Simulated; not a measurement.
# Hf2NO2: the cost of one run

Method: DFT PBE+D3(BJ), scalar-relativistic, plane waves, PAW.

3 further runs of the same task are left out: 3 that didn't finish.

### Step 1. The starting structure

It takes space group P-3m1 (No. 164, trigonal). Conventional cell: a = 3.245 Å, b = 3.245 Å, c = 34.000 Å, α = 90.00°, β = 90.00°, γ = 120.00°. Hf (site symmetry 3m) is surrounded by 3 O at 2.27 Å and 3 N at 2.28 Å. N (site symmetry -3m) is surrounded by 6 Hf at 2.28 Å. Around O (site symmetry 3m) lie 3 Hf at 2.27 Å.

Coordinates:

```
CELL_PARAMETERS angstrom
3.24470 0.00000 0.00000
-1.62235 2.80999 0.00000
0.00000 0.00000 34.00000
ATOMIC_POSITIONS crystal
Hf 0.33333 0.66667 0.53848
Hf 0.66667 0.33333 0.46152
N 0.00000 0.00000 0.50000
O 0.00000 0.00000 0.57619
O 0.00000 0.00000 0.42381
```

### Step 2. A first look at the start

The sheet is isolated along c: the input cuts the Coulomb interaction between periodic copies.

Contents of input.yaml:

```yaml
crystal:
  lattice:
    - [3.2447, 0.0, 0.0]
    - [-1.62235, 2.8099926277, 0.0]
    - [0.0, 0.0, 34.0]
  atoms:
    - { symbol: Hf, position: [0.3333333333, 0.6666666667, 0.538481848] }
    - { symbol: Hf, position: [0.6666666667, 0.3333333333, 0.461518152] }
    - { symbol: "N", position: [0.0, 0.0, 0.5] }
    - { symbol: O, position: [0.0, 0.0, 0.5761879212] }
    - { symbol: O, position: [0.0, 0.0, 0.4238120788] }
  periodic: [true, true, false]
basis:
  ecutwfc: 420
kpoints:
  mp_grid: { grid: [6, 6, 1] }
hamiltonian:
  xc: pbe
  dispersion: d3bj
scf:
  occupations: { method: gaussian, width: 0.1 }
output:
  forces: true
  stress: true
  eigenvalues: true
```

The run is started by

```console
dft run input.yaml --threads 1 --pin off --max-ram 2560MiB --backend cpu --events-out ev --progress --plain --runs-dir out
```

**Question.** How long does this run take on 1 thread of Intel Xeon at 2.50GHz (Skylake/Cascade Lake), shared host, and how much memory does it need?

About 23 s, with a peak of 0.54 GiB.
